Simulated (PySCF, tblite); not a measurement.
# C6H9Br: geometry, infrared bands and NMR shifts

Wanted: the infrared bands and NMR shifts of C6H9Br (`C=C[C@H]1C[C@@H](Br)C1`), by calculation.

Programs: tblite 0.8.0 and PySCF 2.14.0, with density-fitted response routines of our own. Each step states its level of theory. These are calculated values for one molecule in the gas phase, unless marked as measured. Atoms are numbered from 0 throughout.

**1. The molecule as given**

16 atoms, charge 0, multiplicity 1; geometry from: force field or distance geometry start.

Bonds of the start (Å): C0–C1 1.35, C1–C2 1.48, C2–C3 1.57, C3–C4 1.55, C4–Br5 1.94, C4–C6 1.55, C6–C2 1.56, C0–H7 1.08, C0–H8 1.09, C1–H9 1.08, C2–H10 1.09, C3–H11 1.10, C3–H12 1.08, C4–H13 1.09, C6–H14 1.09, C6–H15 1.08.

**2. Relaxing the molecule with GFN2-xTB**

Job settings and geometry (Å):

```
{"job": {"kind": "relax", "xc": "GFN2-xTB", "basis": "xTB"}, "charge": 0, "multiplicity": 1}
C      2.564300    -0.189400    -0.085500
C      1.446500     0.569600    -0.017800
C      0.258200     0.041500     0.686200
C     -0.985700     0.993700     0.680400
C     -1.858800    -0.283700     0.535900
Br    -3.428600    -0.098600    -0.586300
C     -0.624700    -0.938800    -0.139000
H      3.449900     0.190000    -0.583000
H      2.611300    -1.185600     0.346500
H      1.428500     1.557700    -0.442600
H      0.478800    -0.330500     1.688800
H     -1.145200     1.542000     1.618100
H     -1.041000     1.688400    -0.143800
H     -2.109100    -0.742400     1.489200
H     -0.483700    -1.991800     0.102400
H     -0.568300    -0.813200    -1.211300
```

On the command line:

```sh
> OMP_NUM_THREADS=1 python probes_run.py task.json out
```

One launch serves the whole session: the jobs run in the order shown.

Log:

```text
step      E/eV     max force
  0    -584.10921    2.594
  1    -584.23420    1.988
  2    -584.28152    0.584
  3    -584.30635    0.412
  4    -584.32016    0.171
  5    -584.32245    0.163
  6    -584.32487    0.141
  7    -584.32682    0.126
  8    -584.32899    0.111
  9    -584.33035    0.083
 10    -584.33123    0.073
 11    -584.33188    0.074
 12    -584.33253    0.074
 13    -584.33330    0.078
 14    -584.33442    0.088
 15    -584.33613    0.125
 16    -584.33846    0.149
 17    -584.34089    0.155
 18    -584.34301    0.136
 19    -584.34495    0.122
 20    -584.34715    0.141
 21    -584.34997    0.168
 22    -584.35326    0.167
 23    -584.35655    0.129
 24    -584.35941    0.146
 25    -584.36157    0.097
 26    -584.36300    0.099
 27    -584.36416    0.100
 28    -584.36558    0.113
 29    -584.36736    0.122
 30    -584.36899    0.094
 31    -584.36990    0.074
 32    -584.37027    0.080
 33    -584.37075    0.052
 34    -584.37134    0.042
 35    -584.37192    0.037
 36    -584.37232    0.034
 37    -584.37253    0.039
 38    -584.37277    0.037
 39    -584.37309    0.043
 40    -584.37340    0.041
 41    -584.37367    0.036
 42    -584.37395    0.045
 43    -584.37438    0.054
 44    -584.37502    0.063
 45    -584.37575    0.083
 46    -584.37645    0.085
 47    -584.37560    0.144
 48    -584.37736    0.060
 49    -584.37772    0.043
 50    -584.37856    0.036
 51    -584.37905    0.045
 52    -584.37945    0.047
 53    -584.37972    0.064
 54    -584.37997    0.044
 55    -584.38035    0.039
 56    -584.38120    0.062
 57    -584.38161    0.069
 58    -584.38287    0.082
 59    -584.38412    0.087
 60    -584.38555    0.104
 61    -584.38684    0.116
 62    -584.38835    0.119
 63    -584.38876    0.185
 64    -584.39163    0.111
 65    -584.39327    0.104
 66    -584.39557    0.092
 67    -584.39645    0.089
 68    -584.39855    0.137
 69    -584.40088    0.139
 70    -584.40249    0.138
 71    -584.40406    0.096
 72    -584.40533    0.079
 73    -584.40657    0.059
 74    -584.40730    0.061
 75    -584.40837    0.055
 76    -584.40907    0.053
 77    -584.40944    0.071
 78    -584.40965    0.044
 79    -584.40989    0.033
 80    -584.41024    0.034
 81    -584.41042    0.040
 82    -584.41052    0.033
 83    -584.41060    0.029
 84    -584.41070    0.023
 85    -584.41076    0.019
 86    -584.41079    0.014
 87    -584.41081    0.014
 88    -584.41083    0.012
 89    -584.41086    0.012
 90    -584.41089    0.015
 91    -584.41091    0.012
 92    -584.41093    0.009
```

The steps of the relaxation: (not every step is listed)

| step | energy from step 0 (eV) | largest force (eV/Å) |
| --- | --- | --- |
| 0 | 0.0000 | 2.5939 |
| 1 | -0.1250 | 1.9878 |
| 2 | -0.1723 | 0.5841 |
| 3 | -0.1971 | 0.4117 |
| 4 | -0.2110 | 0.1714 |
| 5 | -0.2132 | 0.1629 |
| 6 | -0.2157 | 0.1410 |
| 7 | -0.2176 | 0.1257 |
| 8 | -0.2198 | 0.1110 |
| 15 | -0.2269 | 0.1251 |
| 22 | -0.2441 | 0.1672 |
| 29 | -0.2582 | 0.1223 |
| 36 | -0.2631 | 0.0336 |
| 43 | -0.2652 | 0.0540 |
| 50 | -0.2694 | 0.0361 |
| 57 | -0.2724 | 0.0690 |
| 64 | -0.2824 | 0.1107 |
| 71 | -0.2948 | 0.0964 |
| 78 | -0.3004 | 0.0439 |
| 85 | -0.3016 | 0.0190 |
| 87 | -0.3016 | 0.0136 |
| 88 | -0.3016 | 0.0124 |
| 89 | -0.3016 | 0.0123 |
| 90 | -0.3017 | 0.0148 |
| 91 | -0.3017 | 0.0120 |
| 92 | -0.3017 | 0.0089 |

Close pairs (by a distance rule), those that changed most:

| bond | before (Å) | after (Å) | change (Å) |
| --- | --- | --- | --- |
| C0–C1 | 1.353 | 1.320 | -0.033 |
| C3–C4 | 1.554 | 1.527 | -0.027 |
| C4–C6 | 1.552 | 1.527 | -0.025 |
| C4–Br5 | 1.939 | 1.959 | +0.021 |
| C2–C3 | 1.567 | 1.547 | -0.019 |
| C3–H11 | 1.098 | 1.088 | -0.010 |
| C1–C2 | 1.479 | 1.488 | +0.009 |
| C3–H12 | 1.079 | 1.089 | +0.009 |

The next job starts from the end point, and lists it.

**3. Harmonic vibrations with GFN2-xTB**

Job settings and geometry (Å):

```
{"job": {"kind": "ir", "xc": "GFN2-xTB", "basis": "xTB"}, "charge": 0, "multiplicity": 1}
C      2.672458     0.146902     0.067451
C      1.402739     0.293138    -0.262846
C      0.260398    -0.156781     0.578069
C     -0.847477     0.887757     0.853704
C     -1.889951    -0.169257     0.494274
Br    -3.332861     0.397754    -0.703995
C     -0.798422    -1.042301    -0.120916
H      3.470833     0.486020    -0.569730
H      2.966217    -0.318531     0.994382
H      1.130457     0.765022    -1.198506
H      0.622809    -0.613808     1.500009
H     -0.900789     1.292526     1.862425
H     -0.818166     1.710508     0.141341
H     -2.382697    -0.618268     1.355321
H     -0.813831    -2.095357     0.152085
H     -0.749317    -0.956381    -1.204950
```

Log:

```text
mode    cm-1     km/mol
  1      44.0      2.05
  2      61.6      0.02
  3     242.9      2.72
  4     247.3      2.03
  5     304.5      1.63
  6     323.2      0.28
  7     421.9      1.74
  8     510.3      7.07
  9     659.1      1.46
 10     717.2      0.01
 11     836.0      0.97
 12     874.2     14.66
 13     899.9     11.75
 14     975.9      8.76
 15     993.5      0.08
 16    1003.9      0.56
 17    1023.1     14.09
 18    1054.9      1.63
 19    1079.6      0.87
 20    1108.5      1.23
 21    1121.5      3.52
 22    1201.2      5.69
 23    1205.9      0.02
 24    1225.1     18.62
 25    1233.6      0.37
 26    1242.7      3.21
 27    1250.0     42.09
 28    1276.6     12.88
 29    1317.4      1.51
 30    1418.8      0.86
 31    1463.0      3.36
 32    1473.0      3.86
 33    1713.6      9.19
 34    2975.3     19.16
 35    2981.0      6.87
 36    3009.0     15.60
 37    3015.2     16.85
 38    3016.7     38.69
 39    3018.3     22.64
 40    3053.8     35.65
 41    3099.2     24.34
 42    3129.7     41.63
```

The strongest bands and the atoms that carry them (share of the mass-weighted mode):

| cm⁻¹ | km/mol | atoms |
| --- | --- | --- |
| 1225 | 18.6 | H13 39 %, H14 17 %, H11 17 % |
| 1250 | 42.1 | H13 25 %, C4 10 %, H10 10 % |
| 2975 | 19.2 | H10 83 % |
| 3017 | 38.7 | H12 65 %, H15 13 % |
| 3018 | 22.6 | H15 62 %, H14 27 % |
| 3054 | 35.6 | H9 90 % |
| 3099 | 24.3 | H8 74 %, H7 21 % |
| 3130 | 41.6 | H7 71 %, H8 18 % |

**4. NMR shieldings: PBE0/pcSseg-1**

Same as in step 3 but for these lines:

```diff
@@ -1,2 +1,2 @@
-{"job": {"kind": "ir", "xc": "GFN2-xTB", "basis": "xTB"}, "charge": 0, "multiplicity": 1}
+{"job": {"kind": "nmr", "xc": "PBE0", "basis": "pcSseg-1"}, "charge": 0, "multiplicity": 1}
 C      2.672458     0.146902     0.067451
```

With the program's defaults for keys left out, this is: GIAO PBE0/pcSseg-1 NMR shielding, non-relativistic, gas phase.

Log:

```text
coarse grid: 60664 points
cycle   1  E = -2807.2361041457  dE = -3.660e-01  |g| = 7.459e-01  |ddm| = 3.648e+00
cycle   2  E = -2807.2429093407  dE = -6.805e-03  |g| = 4.561e-01  |ddm| = 6.344e-01
cycle   3  E = -2807.2731407450  dE = -3.023e-02  |g| = 1.252e-01  |ddm| = 4.239e-01
cycle   4  E = -2807.2767972561  dE = -3.657e-03  |g| = 2.615e-02  |ddm| = 1.358e-01
cycle   5  E = -2807.2769251730  dE = -1.279e-04  |g| = 8.848e-03  |ddm| = 2.637e-02
cycle   6  E = -2807.2769443710  dE = -1.920e-05  |g| = 1.992e-03  |ddm| = 8.378e-03
cycle   7  E = -2807.2769452180  dE = -8.470e-07  |g| = 7.704e-04  |ddm| = 2.081e-03
final grid: 128672 points
cycle   8  E = -2807.2769341533  dE =  1.161e-07  |g| = 1.179e-03  |ddm| = 2.861e-03
cycle   9  E = -2807.2769335765  dE =  5.768e-07  |g| = 1.912e-03  |ddm| = 2.560e-03
cycle  10  E = -2807.2769344994  dE = -9.229e-07  |g| = 1.741e-04  |ddm| = 1.616e-03
cycle  11  E = -2807.2769345070  dE = -7.656e-09  |g| = 1.126e-05  |ddm| = 1.496e-04
cycle  12  E = -2807.2769345071  dE = -1.592e-11  |g| = 4.956e-06  |ddm| = 1.628e-05
converged SCF energy = -2807.2769345071

GIAO shielding tensors (ppm)
atom      isotropic    diamagn.    paramagn.     s11        s22        s33       span
  0 C       66.307     252.815    -186.508    -42.656     83.913    157.665    200.322
  1 C       34.500     253.204    -218.703    -85.018     51.477    137.041    222.059
  2 C      148.506     247.991     -99.485    136.972    145.560    162.985     26.013
  3 C      141.898     248.009    -106.111    116.645    132.688    176.360     59.714
  4 C      133.864     250.811    -116.946     96.311    133.676    171.606     75.295
  5 Br    2069.628    3121.624   -1051.996   1576.771   1667.439   2964.672   1387.901
  6 C      141.882     247.311    -105.429    116.539    132.609    176.499     59.960
  7 H       26.540      28.643      -2.103     23.605     25.198     30.817      7.212
  8 H       26.460      30.839      -4.379     23.027     25.440     30.914      7.887
  9 H       25.508      31.139      -5.631     22.451     24.087     29.987      7.535
 10 H       29.167      33.055      -3.887     25.547     28.383     33.572      8.024
 11 H       28.779      30.232      -1.453     25.426     27.089     33.822      8.396
 12 H       29.358      29.771      -0.412     25.940     30.161     31.974      6.034
 13 H       27.334      30.064      -2.729     21.241     27.310     33.451     12.210
 14 H       28.787      30.351      -1.564     25.434     27.109     33.818      8.384
 15 H       29.369      29.742      -0.373     25.949     30.184     31.975      6.026
```

Wall time 28 s (1 thread of INTEL XEON PLATINUM 8581C at 2.10GHz, shared host); peak memory 0.88 GiB.

Shifts follow as δ = σ(reference) − σ, with reference shieldings (ppm) from runs at the same level and on the same kind of geometry: ¹H TMS 31.72, ¹³C TMS 186.9, ⁷⁹Br HBr 2622. The references are single molecules in the gas phase. Atoms listed in one row are averaged.

```
   atoms                         environment  σ (ppm)  δ (ppm)  δ scaled to CDCl3
      C1                           alkene CH     34.5    152.4              146.9
      C0                terminal =CH2 carbon     66.3    120.6              115.8
      C4                 sp3 CH bonded to Br    133.9     53.1               35.0
  C3, C6                   sp3 CH2 in a ring    141.9     45.0               42.0
      C2                      allylic sp3 CH    148.5     38.4               35.6
      H9            hydrogen on an alkene CH    25.51     6.21               5.96
      H8  hydrogen on a terminal =CH2 carbon    26.46     5.26               5.06
      H7  hydrogen on a terminal =CH2 carbon    26.54     5.18               4.99
     H13  hydrogen on an sp3 CH bonded to Br    27.33     4.38               4.24
H11, H14    hydrogen on an sp3 CH2 in a ring    28.78     2.93               2.87
     H10       hydrogen on an allylic sp3 CH    29.17     2.55               2.51
H12, H15    hydrogen on an sp3 CH2 in a ring    29.36     2.35               2.32
     Br5                 bromine bonded to C     2070      552                  –
```

The scaled column applies a straight-line fit of computed shieldings to shifts measured in CDCl3, with any fitted terms for Cl, Br or S neighbours (root-mean-square error 0.16 ppm for H, 1.9 ppm for C).

The run also stored atomic charges by several schemes (e):

```
 atoms  Mulliken    IAO  Hirshfeld  ESP fit
    C0     -0.13  -0.32      -0.10    -0.42
    C1     -0.13  -0.13      -0.04    -0.33
    C2     -0.38  -0.11      -0.02     0.26
C3, C6     -0.01  -0.26      -0.07    -0.14
    C4     -0.30  -0.14       0.00    -0.27
   Br5     -0.15  -0.10      -0.08    -0.13
```

Mayer bond orders: C0–C1 1.99, C1–C2 0.98, C2–C3 0.97, C3–C4 0.96, C4–Br5 1.00, C4–C6 0.96, C6–C2 0.97.

Ring of atoms C2, C3, C4, C6: NICS(0) -1.1, NICS(1) -0.8, NICS(1)zz 3.5 ppm (means of both faces).

The two faces differ (NICS(1)zz 6.5 and 0.4 ppm).

**5. What came out**

| quantity | value |
| --- | --- |
| strongest single infrared mode (GFN2-xTB) | 1250 cm⁻¹, 42 km/mol |
| zero-point energy (GFN2-xTB) | 82.7 kcal/mol |
| ¹³C shifts against TMS (PBE0/pcSseg-1, means over atoms taken as alike) | 152.4, 120.6, 53.1, 45.0, 38.4 ppm |
| ¹H shifts against TMS (PBE0/pcSseg-1, means over atoms taken as alike) | 6.21, 5.26, 5.18, 4.38, 2.93, 2.55, 2.35 ppm |
| ⁷⁹Br shifts against HBr (PBE0/pcSseg-1) | 552 ppm |

**Reading.** Over 92 steps the energy fell by 0.302 eV; of the close pairs, C0–C1 changed most, 1.353 to 1.320 Å. All 42 modes are real, so the xTB geometry is a minimum. The strongest single mode, at 1250 cm⁻¹, has its largest shares on H13, C4 and H10 (the list is cut at 3 atoms). Unscaled tight-binding wavenumbers are off by several per cent, some by more. Its intensities can rank the bands wrongly. C4 stands next to heavy halogen, whose spin-orbit shielding this run leaves out, so the computed shift lies too far downfield, most of all for carbon beside Br or I. C1 (alkene CH) lies farthest downfield among carbon, at 152.4 ppm; as expected for a trigonal carbon in a double bond. H9 (hydrogen on an alkene CH) lies farthest downfield among hydrogen, at 6.21 ppm; olefinic region. At PBE0/pcSseg-1: The largest span, 1388 ppm, is at Br5, where the paramagnetic term is -1052 ppm. Spin-orbit coupling is left out, which matters for shieldings and couplings at and beside the heavy atoms.

Hardware for the timed runs behind this: one thread of Intel Xeon Platinum 8581C. The machines were shared with other jobs.
